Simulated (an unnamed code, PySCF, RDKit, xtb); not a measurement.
# Which structure has the formula AlSnH3SO?, part 2 of 2

Task: start from the formula AlSnH3SO, draw up candidate structures, narrow them down in stages, and characterise the one that lies lowest at 298.15 K.

xtb, the unnamed code and PySCF; isolated molecules. The steps go on from the part before.

## 12. c121a at CCSD(T)/def2-SVP

The input, input.yaml:

```yaml
crystal:
  periodic: [false, false, false]
  atoms:
    - {symbol: Al, position_ang: [0.550063, -0.181313, 0.786041]}
    - {symbol: O, position_ang: [-0.421561, -0.665772, 2.088990]}
    - {symbol: S, position_ang: [1.118733, -0.846579, -1.206364]}
    - {symbol: Sn, position_ang: [2.222007, 1.401128, -0.491553]}
    - {symbol: H, position_ang: [-0.966577, -1.455652, 2.139562]}
    - {symbol: H, position_ang: [0.425063, 1.579993, 0.381157]}
    - {symbol: H, position_ang: [2.183205, 0.434730, 1.266754]}
basis:
  gaussian: {orbitals: def2-SVP}
correlation: {method: ccsd_t, frozen_orbitals: {O: 1, S: 5, Al: 5, Sn: 4, H: 0}}
magnetization: {spin_polarized: false}
```

Launch:

```console
$ dft run input.yaml --threads 1 --pin off --max-ram 2610MiB --events-out events.jsonl --progress --plain --runs-dir runs
```

Log (excerpt; [...] marks lines left out):

```text
Warning: RAYON_NUM_THREADS=1 ignored (pool sized by the plan → 1); use --threads N
Functional definition: HF
  name "HF"
[...]
941 factors; integrals over basis functions are off by at most 1.3e-3 eV
[...]
mean field -25286.07978792 eV, -929.2462926855 hartree, gradient 6.5e-6 eV, S^2 0.000000; 0 other end points of the search recorded, 0 dependent functions left out
15 core orbitals not correlated: weight in the atoms' cores, before any rotation towards them, 1.000 or more for the frozen orbitals, at most 0.000 for the correlated occupied ones
reference -25286.07978792 eV, -929.2462926855 hartree; 16, 16 occupied and 60, 60 virtual orbitals, 941 factors
second order -13.03551886 eV of doubles, -0.00000000 eV of singles
cycle   1  -13.61116315 eV  change   -5.8e-1 eV  update   1.0e-1
[...]
cycle  10  -14.09175346 eV  change   -1.5e-5 eV  update   3.3e-5
perturbative correction -0.43149284 eV, -0.0158570693 hartree
Total energy: -25300.60303422 eV, -929.7800121427 hartree
```

Wall time 6.6 s (1 thread of Intel Xeon 6975P-C (Granite Rapids), shared host).

## 13. The ranking

Energies in kcal/mol from c164; G adds the thermal terms to the CCSD(T)/def2-SVP + MP2/def2-TZVPP - MP2/def2-SVP energy.

```
label                         SMILES     spin  B3LYP-D3(BJ)/def2-SVP  HF/def2-SVP  MP2/def2-SVP  CCSD(T)/def2-SVP + MP2/def2-TZVPP - MP2/def2-SVP     G  share at equilibrium     T1
 c164        [OH][AlH]1[H][Sn][S]1 ‡  singlet                    0.0          0.0           0.0                                               0.0   0.0               100.0 %  0.018
c121a  [OH][Al]12[H][Sn]([H]1)[S]2 ‡  singlet                   10.7         11.5          10.0                                               8.1   8.1               < 0.1 %  0.014
 c338            [AlH2][O][Sn][SH] ‡  singlet                   14.0         11.0          13.9                                              17.7  14.5               < 0.1 %  0.017
```

‡ marks the bonded skeleton alone, with all bonds drawn single: no Lewis structure was assigned that passes a check against the bond lengths.

Lowest found: c164, `[OH][AlH]1[H][Sn][S]1` ‡, a singlet of point group C1. Bond lengths: Al1–O2 1.715 Å, Al1–S3 2.288 Å, S3–Sn4 2.412 Å, Sn4–H5 1.925 Å, O2–H6 0.961 Å, Al1–H7 1.574 Å. Angles: O2–Al1–S3 116.9°, Al1–S3–Sn4 80.5°, Al1–O2–H6 125.9°, O2–Al1–H7 117.6°, S3–Al1–H7 118.7°, S3–Sn4–H5 84.2°. H5 bridges Al1 and Sn4 (1.874 and 1.925 Å).

```xyz
7

Al    0.0337    0.4553   -0.2879
O     0.6384    2.0496   -0.1015
S    -1.0360   -0.4614    1.5146
Sn    1.0269   -1.7078    1.5997
H     1.4619   -0.7222    0.0048
H     0.5876    2.5809    0.6971
H    -0.3978    0.0038   -1.7324
```

‡ marks the bonded skeleton alone, with all bonds drawn single: no Lewis structure was assigned that passes a check against the bond lengths.

## 14. Density, orbitals and dipole (PBE0/def2-TZVPD)

The input, input.yaml:

```yaml
crystal:
  periodic: [false, false, false]
  atoms:
    - {symbol: Al, position_ang: [0.033652, 0.455280, -0.287897]}
    - {symbol: O, position_ang: [0.638396, 2.049591, -0.101511]}
    - {symbol: S, position_ang: [-1.035999, -0.461398, 1.514624]}
    - {symbol: Sn, position_ang: [1.026933, -1.707763, 1.599652]}
    - {symbol: H, position_ang: [1.461868, -0.722164, 0.004784]}
    - {symbol: H, position_ang: [0.587556, 2.580929, 0.697069]}
    - {symbol: H, position_ang: [-0.397836, 0.003775, -1.732400]}
basis:
  gaussian: {orbitals: def2-TZVPD}
output: {forces: true, orbitals: {seedname: orbitals}}
hamiltonian: {xc: pbe0}
magnetization: {spin_polarized: false, initial_magnetization: 0}
```

Launch:

```console
$ dft run input.yaml --threads 1 --pin off --max-ram 2610MiB --events-out events.jsonl --progress --plain --runs-dir runs
```

Log (excerpt; [...] marks lines left out):

```text
Warning: RAYON_NUM_THREADS=1 ignored (pool sized by the plan → 1); use --threads N
Functional definition: PBE0
  name "PBE0"
[...]
1434 factors; their error is unknown
[...]
mean field -25355.81882606 eV, -931.8091550663 hartree, gradient 7.1e-5 eV, S^2 0.000000; 0 other end points of the search recorded, 0 dependent functions left out
[...]
reference -25355.81887325 eV, -931.8091568005 hartree; 31, 31 occupied and 181, 181 virtual orbitals, 1434 factors
[...]
Atom 2 at    -1.035999    -0.461398     1.514624 Å, force     0.557704    -0.218406    -0.131018 eV/Å
Atom 3 at     1.026933    -1.707763     1.599652 Å, force    -0.503516     0.510990    -0.261005 eV/Å
Atom 4 at     1.461868    -0.722164     0.004784 Å, force     0.000260    -0.071864     0.137587 eV/Å
Atom 5 at     0.587556     2.580929     0.697069 Å, force     0.009351    -0.249909    -0.227024 eV/Å
Atom 6 at    -0.397836     0.003775    -1.732400 Å, force    -0.012885    -0.027501    -0.020744 eV/Å
Dipole moment:     0.424734    -0.554833     0.543616 e Å
```

Wall time 8.7 s (1 thread of Intel Xeon 6975P-C (Granite Rapids), shared host); peak memory 0.6 GiB.

## 15. Frequencies after a tight-binding relaxation (GFN2-xTB)

The input, start.xyz:

```xyz
7
c164
Al     0.033652     0.455280    -0.287897
O      0.638396     2.049591    -0.101511
S     -1.035999    -0.461398     1.514624
Sn     1.026933    -1.707763     1.599652
H      1.461868    -0.722164     0.004784
H      0.587556     2.580929     0.697069
H     -0.397836     0.003775    -1.732400
```

Launch:

```console
$ xtb start.xyz --gfn 2 --ohess tight
```

Log (excerpt; [...] marks lines left out):

```text
[...]
         ::                     SUMMARY                     ::
         :::::::::::::::::::::::::::::::::::::::::::::::::::::
         :: total energy             -12.180017357716 Eh    ::
         :: gradient norm              0.000441371084 Eh/a0 ::
         :: HOMO-LUMO gap              2.592958080207 eV    ::
         ::.................................................::
         :: SCC energy               -12.235437139055 Eh    ::
         :: -> isotropic ES            0.049803233523 Eh    ::
         :: -> anisotropic ES          0.008599376334 Eh    ::
         :: -> anisotropic XC         -0.005324466001 Eh    ::
         :: -> dispersion             -0.006114797934 Eh    ::
         :: repulsion energy           0.055419781339 Eh    ::
         :: add. restraining           0.000000000000 Eh    ::
         :: total charge              -0.000000000000 e     ::
         :::::::::::::::::::::::::::::::::::::::::::::::::::::
[...]
          | TOTAL ENERGY              -12.180017357680 Eh   |
          | TOTAL ENTHALPY            -12.145109154266 Eh   |
          | TOTAL FREE ENERGY         -12.186465199176 Eh   |
          | GRADIENT NORM               0.000441829759 Eh/α |
[...]
```

## 16. Electronic excitations (TD-B3LYP/def2-SVPD)

An in-house driver calls PySCF's response routines at TD-B3LYP/def2-SVPD; it has no typed input.

Log:

```text
coarse grid: 33296 points
cycle   1  E = -928.4769328794  dE = -1.937e+01  |g| = 3.177e+00  |ddm| = 1.101e+01
cycle   2  E = -864.4063742816  dE =  6.407e+01  |g| = 8.187e+00  |ddm| = 2.384e+01
cycle   3  E = -929.1172979928  dE = -6.471e+01  |g| = 2.577e+00  |ddm| = 2.230e+01
cycle   4  E = -930.8134909967  dE = -1.696e+00  |g| = 2.171e+00  |ddm| = 4.500e+00
cycle   5  E = -931.7612922570  dE = -9.478e-01  |g| = 7.538e-01  |ddm| = 2.223e+00
cycle   6  E = -931.9181789542  dE = -1.569e-01  |g| = 2.552e-01  |ddm| = 1.499e+00
cycle   7  E = -931.9307401411  dE = -1.256e-02  |g| = 1.557e-01  |ddm| = 6.851e-01
cycle   8  E = -931.9391701991  dE = -8.430e-03  |g| = 7.112e-02  |ddm| = 3.140e-01
cycle   9  E = -931.9409482889  dE = -1.778e-03  |g| = 2.076e-02  |ddm| = 1.104e-01
cycle  10  E = -931.9410904696  dE = -1.422e-04  |g| = 7.203e-03  |ddm| = 4.858e-02
cycle  11  E = -931.9411072982  dE = -1.683e-05  |g| = 1.190e-03  |ddm| = 1.153e-02
cycle  12  E = -931.9411078171  dE = -5.189e-07  |g| = 3.123e-04  |ddm| = 2.417e-03
final grid: 65008 points
cycle  13  E = -931.9411224167  dE =  3.633e-08  |g| = 5.496e-04  |ddm| = 2.461e-03
cycle  14  E = -931.9411221212  dE =  2.954e-07  |g| = 1.090e-03  |ddm| = 2.348e-03
cycle  15  E = -931.9411225153  dE = -3.940e-07  |g| = 1.006e-04  |ddm| = 1.615e-03
cycle  16  E = -931.9411225192  dE = -3.923e-09  |g| = 2.150e-05  |ddm| = 1.813e-04
cycle  17  E = -931.9411225193  dE = -1.339e-10  |g| = 4.298e-06  |ddm| = 3.186e-05
converged SCF energy = -931.9411225193

Static polarisability (au): isotropic 96.920, principal 76.053 93.448 121.259

Singlet excitations
state   eV       nm        f      main configurations
  1   3.2320    383.6   0.00827   H-1->L 0.88, H->L 0.08
  2   3.5737    346.9   0.02341   H->L 0.80
  3   3.6762    337.3   0.00477   H-3->L 0.74, H-2->L 0.23
  4   3.8696    320.4   0.00694   H-2->L 0.66, H-3->L 0.23
  5   4.6769    265.1   0.00676   H-4->L 0.97
  6   4.7962    258.5   0.00987   H->L+1 0.92
  7   4.9263    251.7   0.00265   H-5->L 0.88
  8   5.0713    244.5   0.01980   H-1->L+1 0.80, H-5->L 0.09

Triplet excitations (Tamm-Dancoff, eV): 2.5156 2.6135 3.3284
```

The roots found:

| excited state | energy (eV) | strength |
| --- | --- | --- |
| 1 | 3.232 | 0.0083 |
| 2 | 3.574 | 0.0234 |
| 3 | 3.676 | 0.0048 |
| 4 | 3.870 | 0.0069 |
| 5 | 4.677 | 0.0068 |
| 6 | 4.796 | 0.0099 |
| 7 | 4.926 | 0.0027 |
| 8 | 5.071 | 0.0198 |

## 17. The cation at the same geometry (PBE0/def2-TZVPD)

input.yaml, as its differences from that of step 14:

```diff
@@ -11,5 +11,9 @@
 basis:
-  gaussian: {orbitals: def2-TZVPD}
-output: {forces: true, orbitals: {seedname: orbitals}}
-hamiltonian: {xc: pbe0}
-magnetization: {spin_polarized: false, initial_magnetization: 0}
+  gaussian:
+    orbitals: def2-TZVPD
+total_charge: 1
+magnetization:
+  spin_polarized: true
+  initial_magnetization: 1
+hamiltonian:
+  xc: pbe0
```

Launch:

```console
$ dft run input.yaml --threads 1 --pin off --max-ram 2610MiB --events-out events.jsonl --progress --plain --runs-dir runs
```

Log (excerpt; [...] marks lines left out):

```text
Warning: RAYON_NUM_THREADS=1 ignored (pool sized by the plan → 1); use --threads N
[... 2 set-up lines as earlier in the session ...]
[...]
1434 factors; their error is unknown
[...]
mean field -25346.40568412 eV, -931.4632284804 hartree, gradient 8.3e-6 eV, S^2 0.768653; 7 other end points of the search recorded, 0 dependent functions left out
reference -25346.40573095 eV, -931.4632302015 hartree; 31, 30 occupied and 181, 182 virtual orbitals, 1434 factors
Total energy: -25346.40573095 eV, -931.4632302015 hartree
```

Wall time 53 s (1 thread of Intel Xeon 6975P-C (Granite Rapids), shared host); peak memory 1.1 GiB.

Difference from the parent: 9.41 eV.

## 18. The anion at the same geometry (PBE0/def2-TZVPD)

The input, input.yaml:

```yaml
crystal:
  periodic: [false, false, false]
  atoms:
    - symbol: Al
      position_ang: [0.033652, 0.455280, -0.287897]
    - symbol: O
      position_ang: [0.638396, 2.049591, -0.101511]
    - symbol: S
      position_ang: [-1.035999, -0.461398, 1.514624]
    - symbol: Sn
      position_ang: [1.026933, -1.707763, 1.599652]
    - symbol: H
      position_ang: [1.461868, -0.722164, 0.004784]
    - symbol: H
      position_ang: [0.587556, 2.580929, 0.697069]
    - symbol: H
      position_ang: [-0.397836, 0.003775, -1.732400]
basis:
  gaussian:
    orbitals: def2-TZVPD
total_charge: -1
magnetization:
  spin_polarized: true
  initial_magnetization: 1
hamiltonian:
  xc: {name: PBE0}
scf:
  lower_state_search: off
```

Launch:

```console
$ dft run input.yaml --threads 1 --pin off --max-ram 2610MiB --events-out events.jsonl --progress --plain --runs-dir runs
```

Log (excerpt; [...] marks lines left out):

```text
Warning: RAYON_NUM_THREADS=1 ignored (pool sized by the plan → 1); use --threads N
[... 2 set-up lines as earlier in the session ...]
[...]
1434 factors; their error is unknown
[...]
mean field -25357.40148277 eV, -931.8673166278 hartree, gradient 6.7e-6 eV, S^2 0.754940; 0 other end points of the search recorded, 0 dependent functions left out
reference -25357.40152520 eV, -931.8673181869 hartree; 32, 31 occupied and 180, 181 virtual orbitals, 1434 factors
Total energy: -25357.40152520 eV, -931.8673181869 hartree
Checks for a lower state left out: stability, starts, cluster_reference, orbital_swaps, neighbouring_geometries, increment
```

Run time: 9.3 s. Hardware: 1 thread of Intel Xeon 6975P-C (Granite Rapids), shared host; peak memory 0.64 GiB.

Parent less the species with the added electron: 1.58 eV.

## 19. The triplet at the same geometry (PBE0/def2-TZVPD)

The input, input.yaml:

```yaml
basis:
  gaussian: {orbitals: def2-TZVPD}
crystal:
  periodic: [false, false, false]
  atoms:
    - {symbol: Al, position_ang: [0.033652, 0.455280, -0.287897]}
    - {symbol: O, position_ang: [0.638396, 2.049591, -0.101511]}
    - {symbol: S, position_ang: [-1.035999, -0.461398, 1.514624]}
    - {symbol: Sn, position_ang: [1.026933, -1.707763, 1.599652]}
    - {symbol: H, position_ang: [1.461868, -0.722164, 0.004784]}
    - {symbol: H, position_ang: [0.587556, 2.580929, 0.697069]}
    - {symbol: H, position_ang: [-0.397836, 0.003775, -1.732400]}
magnetization: {spin_polarized: true, initial_magnetization: 2}
hamiltonian: {xc: {name: PBE0}}
```

Launch:

```console
$ dft run input.yaml --threads 1 --pin off --max-ram 2610MiB --events-out events.jsonl --progress --plain --runs-dir runs
```

Log (excerpt; [...] marks lines left out):

```text
Warning: RAYON_NUM_THREADS=1 ignored (pool sized by the plan → 1); use --threads N
[... 2 set-up lines as earlier in the session ...]
[...]
1434 factors; their error is unknown
[...]
mean field -25353.25593880 eV, -931.7149706968 hartree, gradient 3.2e-6 eV, S^2 2.008813; 7 other end points of the search recorded, 0 dependent functions left out
reference -25353.25598529 eV, -931.7149724051 hartree; 32, 30 occupied and 180, 182 virtual orbitals, 1434 factors
Total energy: -25353.25598529 eV, -931.7149724051 hartree
```

It took 47 s on 1 thread of Intel Xeon 6975P-C (Granite Rapids), shared host; peak memory 1.1 GiB.

It lies 2.56 eV above the singlet.

## 20. Summary of results

This closing draws on all 2 parts.

| quantity | value |
| --- | --- |
| lowest structure found | hydrogen-bridged, singlet, C1 |
| next finalist | [OH][Al]12[H][Sn]([H]1)[S]2 ‡, singlet, 8.1 kcal/mol higher in G |
| share at equilibrium, among the finalists | 100.0 % |
| funnel | 60 starts, 48 minima at GFN2-xTB, 18 screening runs, 4 rescued, 6 relaxed, 3 ranked |
| harmonic wavenumbers, lowest and highest (B3LYP-D3(BJ)/def2-SVP) | 94 and 3931 cm⁻¹ |
| rotational constants, same geometry | 0.1428, 0.03971, 0.0338 cm⁻¹ |
| dipole moment (PBE0/def2-TZVPD) | 4.25 D |
| HOMO energy (PBE0/def2-TZVPD) | -7.65 eV |
| LUMO energy (PBE0/def2-TZVPD) | -3.23 eV |
| HOMO–LUMO gap (PBE0/def2-TZVPD) | 4.42 eV |
| lowest excitation (TD-B3LYP/def2-SVPD) | 3.23 eV (f = 0.008) |
| strongest of the states computed, same level | 3.57 eV (f = 0.023) |
| lowest triplet excitation, same level, Tamm-Dancoff | 2.52 eV |
| vertical ionisation energy | 9.41 eV |
| vertical electron affinity | 1.58 eV |
| vertical triplet less singlet | +2.56 eV |

In words: The lowest structure found is a hydrogen-bridged structure, in which H5 bridges Al1 and Sn4 (1.874 and 1.925 Å). Among the finalists first place is clear (8.1 kcal/mol); structures outside the list aren't covered. B3LYP-D3(BJ)/def2-SVP, HF/def2-SVP and MP2/def2-SVP already put its bonding pattern lowest among the structures in one piece. Spin-orbit coupling, which matters for elements this heavy, is left out. 5 minima inside the window were never screened. Lowest found is not proven lowest: the search is finite, and each finalist counts with one conformer. Patterns outside the rules of the enumeration were met only by chance.

‡ marks the bonded skeleton alone, with all bonds drawn single: no Lewis structure was assigned that passes a check against the bond lengths.
